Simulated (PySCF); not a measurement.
# Al: the SCF solver's settings

The same problem is solved with other solver options, one edit a run.

The runs use PySCF 2.14.0; each script names its method and basis.

1 further run of the same task is left out (it didn't finish).

## (1) The atom

Al: 1 atom, charge 0, spin multiplicity 2.

## (2) The run that the others are compared with

File input.py:

```python
from pyscf import gto, scf, cc

mol = gto.M(
    atom='Al 0 0 0',
    basis='pcseg-1',
    charge=0,
    spin=1,
    verbose=4,
)
mf = scf.ROHF(mol)
mf = mf.density_fit(auxbasis='def2-universal-jkfit')
mf.kernel()
mycc = cc.CCSD(mf)
mycc.kernel()
mf.dip_moment()
print('orbital energies (hartree):', mf.mo_energy[..., max(0, mol.nelec[1]-3):mol.nelec[0]+3].round(4))
```

Run with:

```bash
> OMP_NUM_THREADS=1 python input.py
```

Its log is not repeated here.

In short: E(SCF) = -241.845030 Eh, 7 cycles, E(CCSD) − E(SCF) = -0.04770 Eh.

## (3) DIIS space 12

Run 1 changes DIIS space: default → 12.

Edit input.py of step 2 so:

```diff
@@ -11,2 +11,3 @@
 mf = mf.density_fit(auxbasis='def2-universal-jkfit')
+mf.diis_space = 12
 mf.kernel()
```

Run with:

```bash
> OMP_NUM_THREADS=1 python input.py
```

Standard output, shortened:

```text
[lines on the frontier levels of each cycle are left out]
PySCF version 2.14.0

[INPUT] verbose = 4
[INPUT] num. atoms = 1
[INPUT] num. electrons = 13
[INPUT] charge = 0
[INPUT] spin (= nelec alpha-beta = 2S) = 1
[INPUT] symmetry False subgroup None
[INPUT] Mole.unit = angstrom
[INPUT] Symbol           X                Y                Z      unit          X                Y                Z       unit  Magmom
[INPUT]  1 Al     0.000000000000   0.000000000000   0.000000000000 AA    0.000000000000   0.000000000000   0.000000000000 Bohr   0.0

nuclear repulsion = 0
number of shells = 3
number of NR pGTOs = 44
number of NR cGTOs = 18
basis = pcseg-1
ecp = {}

******** <class 'pyscf.df.df_jk.DFROHF'> ********
method = DFROHF
initial guess = minao
damping factor = 0
level_shift factor = 0
DIIS = <class 'pyscf.scf.diis.CDIIS'>
diis_start_cycle = 1
diis_space = 12
diis_damp = 0
SCF conv_tol = 1e-09
SCF conv_tol_grad = None
SCF max_cycles = 50
direct_scf = False
num. doubly occ = 6  num. singly occ = 1
Set gradient conv threshold to 3.16228e-05
******** <class 'pyscf.df.df.DF'> ********
auxbasis = def2-universal-jkfit
init E= -241.71457973111

cycle= 1 E= -241.835357393449  delta_E= -0.121  |g|= 0.0542  |ddm|= 0.722
cycle= 2 E= -241.844181833681  delta_E= -0.00882  |g|= 0.0177  |ddm|= 0.287
cycle= 3 E= -241.844919254115  delta_E= -0.000737  |g|= 0.00696  |ddm|= 0.0849
cycle= 4 E= -241.845028819043  delta_E= -0.00011  |g|= 0.0011  |ddm|= 0.0467
cycle= 5 E= -241.845030487704  delta_E= -1.67e-06  |g|= 2.88e-05  |ddm|= 0.00677
cycle= 6 E= -241.84503048924  delta_E= -1.54e-09  |g|= 2.01e-06  |ddm|= 0.000186
cycle= 7 E= -241.84503048925  delta_E= -9.86e-12  |g|= 2.23e-07  |ddm|= 1.42e-05
Extra cycle  E= -241.84503048925  delta_E= -2.27e-13  |g|= 8.23e-08  |ddm|= 1.26e-06
converged SCF energy = -241.84503048925

WARN: RCCSD method does not support ROHF method. ROHF object is converted to UHF object and UCCSD method is called.

******** <class 'pyscf.cc.dfuccsd.UCCSD'> ********
CC2 = 0
CCSD nocc = (np.int64(7), np.int64(6)), nmo = (18, 18)
max_cycle = 50
direct = 0
conv_tol = 1e-07
conv_tol_normt = 1e-06
diis_space = 6
diis_start_cycle = 0
diis_start_energy_diff = 1e+09
Init t2, MP2 energy = -0.0334438247764195
Init E_corr(UCCSD) = -0.0344403030570432
cycle = 1  E_corr(UCCSD) = -0.042728752435424  dE = -0.00828844938  norm(t1,t2) = 0.0548365
cycle = 2  E_corr(UCCSD) = -0.0456232320140063  dE = -0.00289447958  norm(t1,t2) = 0.0237977
cycle = 3  E_corr(UCCSD) = -0.0476870832604339  dE = -0.00206385125  norm(t1,t2) = 0.0112078
cycle = 4  E_corr(UCCSD) = -0.0476897393574378  dE = -2.656097e-06  norm(t1,t2) = 0.0011914
cycle = 5  E_corr(UCCSD) = -0.0476958938645848  dE = -6.15450715e-06  norm(t1,t2) = 0.000142377
cycle = 6  E_corr(UCCSD) = -0.0476965778378938  dE = -6.83973309e-07  norm(t1,t2) = 3.4799e-05
cycle = 7  E_corr(UCCSD) = -0.0476958749805074  dE = 7.02857386e-07  norm(t1,t2) = 7.86378e-06
cycle = 8  E_corr(UCCSD) = -0.047696019676901  dE = -1.44696394e-07  norm(t1,t2) = 2.39058e-06
cycle = 9  E_corr(UCCSD) = -0.0476960401490663  dE = -2.04721653e-08  norm(t1,t2) = 7.91127e-07
UCCSD converged
E(UCCSD) = -241.8927265293995  E_corr = -0.04769604014906631
Dipole moment(X, Y, Z, Debye):  0.00000,  0.00000,  0.00000
orbital energies (hartree): [-3.2184 -3.2167 -0.3917 -0.0689  0.022   0.022   0.2245]
```

Wall time 1 s (1 thread of Intel Xeon Platinum 8559C, shared host).

Outcome: E(SCF) = -241.845030 Eh (no change), 7 cycles, E(CCSD) − E(SCF) = -0.04770 Eh.

## (4) Initial guess 1e

Run 2 changes initial guess: minao → 1e.

Edit input.py of step 2 so:

```diff
@@ -11,2 +11,3 @@
 mf = mf.density_fit(auxbasis='def2-universal-jkfit')
+mf.init_guess = '1e'
 mf.kernel()
```

Run with:

```bash
> OMP_NUM_THREADS=1 python input.py
```

Standard output, shortened:

```text
[lines on the frontier levels of each cycle are left out]
[... 21 set-up lines left out, the same as in an earlier log ...]
initial guess = 1e
[... 4 set-up lines left out, the same as in an earlier log ...]
diis_space = 8
[... 7 set-up lines left out, the same as in an earlier log ...]
Initial guess from hcore.
[... 1 set-up line left out, the same as in an earlier log ...]
[... 3 set-up lines left out, the same as in an earlier log ...]
init E= -240.525288668718

cycle= 1 E= -241.793484408358  delta_E= -1.27  |g|= 0.123  |ddm|= 4.05
cycle= 2 E= -241.838104412561  delta_E= -0.0446  |g|= 0.0495  |ddm|= 0.673
cycle= 3 E= -241.84471540107  delta_E= -0.00661  |g|= 0.0133  |ddm|= 0.315
cycle= 4 E= -241.845029087838  delta_E= -0.000314  |g|= 0.0011  |ddm|= 0.088
cycle= 5 E= -241.845030488063  delta_E= -1.4e-06  |g|= 3.24e-05  |ddm|= 0.0061
cycle= 6 E= -241.84503048923  delta_E= -1.17e-09  |g|= 4.71e-06  |ddm|= 0.000116
cycle= 7 E= -241.84503048925  delta_E= -1.99e-11  |g|= 3.41e-07  |ddm|= 1.93e-05
Extra cycle  E= -241.84503048925  delta_E= -1.71e-13  |g|= 8.23e-08  |ddm|= 1.2e-06
converged SCF energy = -241.84503048925

WARN: RCCSD method does not support ROHF method. ROHF object is converted to UHF object and UCCSD method is called.

******** <class 'pyscf.cc.dfuccsd.UCCSD'> ********
CC2 = 0
CCSD nocc = (np.int64(7), np.int64(6)), nmo = (18, 18)
max_cycle = 50
direct = 0
conv_tol = 1e-07
conv_tol_normt = 1e-06
diis_space = 6
diis_start_cycle = 0
diis_start_energy_diff = 1e+09
Init t2, MP2 energy = -0.0334438245423021
Init E_corr(UCCSD) = -0.0344403029828498
cycle = 1  E_corr(UCCSD) = -0.0427287525463922  dE = -0.00828844956  norm(t1,t2) = 0.0548365
cycle = 2  E_corr(UCCSD) = -0.0456232321190002  dE = -0.00289447957  norm(t1,t2) = 0.0237977
cycle = 3  E_corr(UCCSD) = -0.0476870832217638  dE = -0.0020638511  norm(t1,t2) = 0.0112078
cycle = 4  E_corr(UCCSD) = -0.0476897393393795  dE = -2.65611762e-06  norm(t1,t2) = 0.0011914
cycle = 5  E_corr(UCCSD) = -0.0476958938463737  dE = -6.15450699e-06  norm(t1,t2) = 0.000142377
cycle = 6  E_corr(UCCSD) = -0.0476965778187548  dE = -6.83972381e-07  norm(t1,t2) = 3.47991e-05
cycle = 7  E_corr(UCCSD) = -0.0476958749609576  dE = 7.02857797e-07  norm(t1,t2) = 7.8638e-06
cycle = 8  E_corr(UCCSD) = -0.0476960196577037  dE = -1.44696746e-07  norm(t1,t2) = 2.39059e-06
cycle = 9  E_corr(UCCSD) = -0.0476960401299342  dE = -2.04722305e-08  norm(t1,t2) = 7.91129e-07
UCCSD converged
E(UCCSD) = -241.8927265293803  E_corr = -0.04769604012993424
Dipole moment(X, Y, Z, Debye): -0.00000,  0.00000,  0.00000
orbital energies (hartree): [-3.2184 -3.2167 -0.3917 -0.0689  0.022   0.022   0.2245]
```

Run time: 0.98 s. Hardware: 1 thread of Intel Xeon Platinum 8559C, shared host.

This run: E(SCF) = -241.845030 Eh (no change), 7 cycles, E(CCSD) − E(SCF) = -0.04770 Eh.

## (5) Level shift 0.1 hartree

Run 3 changes level shift: none → 0.1 hartree.

Edit input.py of step 2 so:

```diff
@@ -11,2 +11,3 @@
 mf = mf.density_fit(auxbasis='def2-universal-jkfit')
+mf.level_shift = 0.1
 mf.kernel()
```

Run with:

```bash
> OMP_NUM_THREADS=1 python input.py
```

Standard output, shortened:

```text
[lines on the frontier levels of each cycle are left out]
[... 23 set-up lines left out, the same as in an earlier log ...]
level_shift factor = 0.1
[... 12 set-up lines left out, the same as in an earlier log ...]
init E= -241.71457973111

cycle= 1 E= -241.837060520869  delta_E= -0.122  |g|= 0.0475  |ddm|= 0.702
cycle= 2 E= -241.843841773684  delta_E= -0.00678  |g|= 0.0184  |ddm|= 0.224
cycle= 3 E= -241.844865107945  delta_E= -0.00102  |g|= 0.00784  |ddm|= 0.0948
cycle= 4 E= -241.845022073384  delta_E= -0.000157  |g|= 0.00207  |ddm|= 0.0485
cycle= 5 E= -241.845030300754  delta_E= -8.23e-06  |g|= 0.000306  |ddm|= 0.0128
cycle= 6 E= -241.845030485311  delta_E= -1.85e-07  |g|= 4.61e-05  |ddm|= 0.00193
cycle= 7 E= -241.845030489177  delta_E= -3.87e-09  |g|= 6.54e-06  |ddm|= 0.000281
cycle= 8 E= -241.845030489249  delta_E= -7.25e-11  |g|= 8.87e-07  |ddm|= 3.85e-05
Extra cycle  E= -241.84503048925  delta_E= -1.02e-12  |g|= 3.14e-07  |ddm|= 3.83e-06
converged SCF energy = -241.84503048925

WARN: RCCSD method does not support ROHF method. ROHF object is converted to UHF object and UCCSD method is called.

******** <class 'pyscf.cc.dfuccsd.UCCSD'> ********
CC2 = 0
CCSD nocc = (np.int64(7), np.int64(6)), nmo = (18, 18)
max_cycle = 50
direct = 0
conv_tol = 1e-07
conv_tol_normt = 1e-06
diis_space = 6
diis_start_cycle = 0
diis_start_energy_diff = 1e+09
Init t2, MP2 energy = -0.033443826438651
Init E_corr(UCCSD) = -0.0344403037908356
cycle = 1  E_corr(UCCSD) = -0.0427287519161953  dE = -0.00828844813  norm(t1,t2) = 0.0548365
cycle = 2  E_corr(UCCSD) = -0.0456232314135823  dE = -0.0028944795  norm(t1,t2) = 0.0237977
cycle = 3  E_corr(UCCSD) = -0.0476870834002961  dE = -0.00206385199  norm(t1,t2) = 0.0112078
cycle = 4  E_corr(UCCSD) = -0.0476897393883098  dE = -2.65598801e-06  norm(t1,t2) = 0.0011914
cycle = 5  E_corr(UCCSD) = -0.0476958938958282  dE = -6.15450752e-06  norm(t1,t2) = 0.000142376
cycle = 6  E_corr(UCCSD) = -0.0476965778744798  dE = -6.83978652e-07  norm(t1,t2) = 3.47989e-05
cycle = 7  E_corr(UCCSD) = -0.0476958750194513  dE = 7.02855029e-07  norm(t1,t2) = 7.86366e-06
cycle = 8  E_corr(UCCSD) = -0.04769601971379  dE = -1.44694339e-07  norm(t1,t2) = 2.39052e-06
cycle = 9  E_corr(UCCSD) = -0.0476960401855791  dE = -2.0471789e-08  norm(t1,t2) = 7.91117e-07
UCCSD converged
E(UCCSD) = -241.8927265294357  E_corr = -0.04769604018557906
Dipole moment(X, Y, Z, Debye):  0.00000, -0.00000, -0.00000
orbital energies (hartree): [-3.2184 -3.2167 -0.3917 -0.0689  0.022   0.022   0.2245]
```

Wall time 0.97 s (1 thread of Intel Xeon Platinum 8559C, shared host).

Result: E(SCF) = -241.845030 Eh (no change), 8 cycles, E(CCSD) − E(SCF) = -0.04770 Eh.

## (6) Comparison

```tsv
run	E(SCF) (hartree)	from base (eV)	cycles	after the SCF
base	-241.845030	0	7	CCSD correlation -1.298 eV
DIIS space 12	-241.845030	0.0000	7	CCSD correlation -1.298 eV
initial guess 1e	-241.845030	0.0000	7	CCSD correlation -1.298 eV
level shift 0.1 hartree	-241.845030	0.0000	8	CCSD correlation -1.298 eV
```

Wall time on 1 thread of Intel Xeon Platinum 8559C, shared host, start-up included: base 1 s; DIIS space 12 1 s; initial guess 1e 0.98 s; level shift 0.1 hartree 0.97 s.

Distance from each run's final energy (log10 hartree) by cycle:

```tsv
run	cycle 1	cycle 2	cycle 3	cycle 5	cycle 8	cycle 12
base	-2.0	-3.1	-4.0	-8.8	done	done
DIIS space 12	-2.0	-3.1	-4.0	-8.8	done	done
initial guess 1e	-1.3	-2.2	-3.5	-8.9	done	done
level shift 0.1 hartree	-2.1	-2.9	-3.8	-6.7	< -11	done
```

**Reading.** No change of the SCF energy comes from DIIS space 12 or initial guess 1e or level shift 0.1 hartree. With DIIS space 12, initial guess 1e, level shift 0.1 hartree the path hardly changes: 7 to 8 cycles against 7. The cycles with DIIS space 12 repeat those of the base digit for digit, so the setting never acted.
